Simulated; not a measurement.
# Co2Ru: a trial structure relaxed

The task: take a trial cell of Co2Ru to zero force and stress.

Program: an electronic-structure code. Level of theory: DFT PBE, scalar-relativistic, plane waves, PAW. These are calculated values, not measurements.

### Step 1. The structure to begin with

It takes space group P-62m (No. 189, hexagonal). The conventional cell has a = 4.353 Å, b = 4.353 Å, c = 4.181 Å, α = 90.00°, β = 90.00°, γ = 120.00°. Around Co (site symmetry -62m) lie 6 Ru at 2.51 Å and 6 Co at 2.54 Å. Around Co (site symmetry m2m) lie 8 Co at 2.51 to 2.54 Å and 4 Ru at 2.54 Å. Around Ru (site symmetry -6) lie 3 Ru at 2.51 Å and 9 Co at 2.51 to 2.54 Å.

As a file:

```xyz
6
Lattice="4.3525 0.0000 0.0000 -2.1763 3.7694 0.0000 0.0000 0.0000 4.1808" Properties=species:S:1:pos:R:3 pbc="T T T"
Co    0.0000    0.0000    0.0000
Co    1.4508    0.0000    2.0904
Co   -0.7254    1.2565    2.0904
Co    1.4508    2.5129    2.0904
Ru    2.1763    1.2565    0.0000
Ru    0.0000    2.5129    0.0000
```

The start is an ordering of an alloy on its end members' structure types: elements ordered on the sites of the Ni type, Co/Ru on Ni (P-62m, No. 189).

### Step 2. Probe: one point on a coarse mesh

Input file input.yaml:

```yaml
crystal:
  lattice:
    - [4.35252021, 0.0, 0.0]
    - [-2.17626011, 3.76939307, 0.0]
    - [0.0, 0.0, 4.18079256]
  atoms:
    - { symbol: Co, position: [0.0, 0.0, 0.0], spin: -3.0 }
    - { symbol: Co, position: [0.33333333, 0.0, 0.5], spin: 3.0 }
    - { symbol: Co, position: [0.0, 0.33333333, 0.5], spin: -3.0 }
    - { symbol: Co, position: [0.66666667, 0.66666667, 0.5], spin: -3.0 }
    - { symbol: Ru, position: [0.66666667, 0.33333333, 0.0] }
    - { symbol: Ru, position: [0.33333333, 0.66666667, 0.0] }
basis:
  ecutwfc: 420
kpoints:
  mp_grid: { grid: [6, 6, 4] }
hamiltonian:
  xc: pbe
scf:
  occupations: { method: gaussian, width: 0.1 }
  lower_state_search: "off"
output:
  forces: true
  stress: true
  eigenvalues: true
  populations: true
magnetization:
  spin_polarized: true
```

Run with:

```console
> dft run input.yaml --threads 4 --pin off --max-ram 8192MiB --backend cpu --events-out ev --progress --plain --runs-dir out
```

The program printed, shortened:

```text
[...]
SCF converged after 35 iterations
Magnetization: -5.0759 μB (47.4621 up, 52.5379 down)
Absolute magnetization: 5.6479 μB (∫|ρ↑−ρ↓|, with the PAW one-centre terms)
Spin contamination: 0.2167 ħ² per cell (⟨S²⟩ above its minimum at these occupations)
Per-site moments (μB) at R_I (Å): [(-1.3328637175579503, 1.0365830921422354), (-1.3018941664391095, 1.0365830843678623), (-1.3018846062978908, 1.036583083884169), (-1.3018846062978908, 1.036583083884169), (-0.03291638468275788, 1.0365830838841692), (-0.03291638468275796, 1.0365830838841692)]
Free energy (F): -32261.077845 eV
[...]
E sigma→0 (E₀):  -32261.058038 eV
Entropy (-TS):   -0.039614 eV (-6.602 meV/atom)
[...]
  atom   4  Co     0.21401159     0.37068087    -0.00000000
  atom   5  Ru     0.00000504     0.00000765     0.00000000
  atom   6  Ru     0.00000504    -0.00000765     0.00000000
[...]
--- Stress (GPa, compression-positive) ---
       15.821954      -0.000000       0.000000
       -0.000000      15.821987      -0.000000
        0.000000      -0.000000      -0.015893
  P = ⅓ Tr σ = 10.5427 GPa (105.427 kbar)
--- Band table (eV; the first three rows and the last of 78) ---
[...]
--- Löwdin populations: 6 sites ---
  site symbol       q [e]    m [muB]
     0     Co     16.6812    -1.3300
     1     Co     16.6784    -1.2762
     2     Co     16.6784    -1.2762
     3     Co     16.6784    -1.2762
     4     Ru     16.1373    -0.0375
     5     Ru     16.1373    -0.0375
  spilling = 0.010090 (of n_electrons = 100.000000)
```

Wall time 47 s (4 threads of Intel Xeon at 2.50GHz (Skylake/Cascade Lake), shared host); peak memory 0.61 GiB.

Per atom:

```csv
atom,moment in the atom's sphere (μB),Löwdin electrons
Co1,-1.33,16.68
Co2,-1.30,16.68
Co3,-1.30,16.68
Co4,-1.30,16.68
Ru5,-0.03,16.14
Ru6,-0.03,16.14
```

The Löwdin counts miss 1.01 of the 100 electrons, which the atomic orbitals do not span, so they are no charges.

From the probe: pressure 10.5 GPa, largest force 0.43 eV/Å, gap on this mesh none (metal). A guess like this is first relaxed loosely on the coarse mesh.

(Part 1 of 4 ends here.)
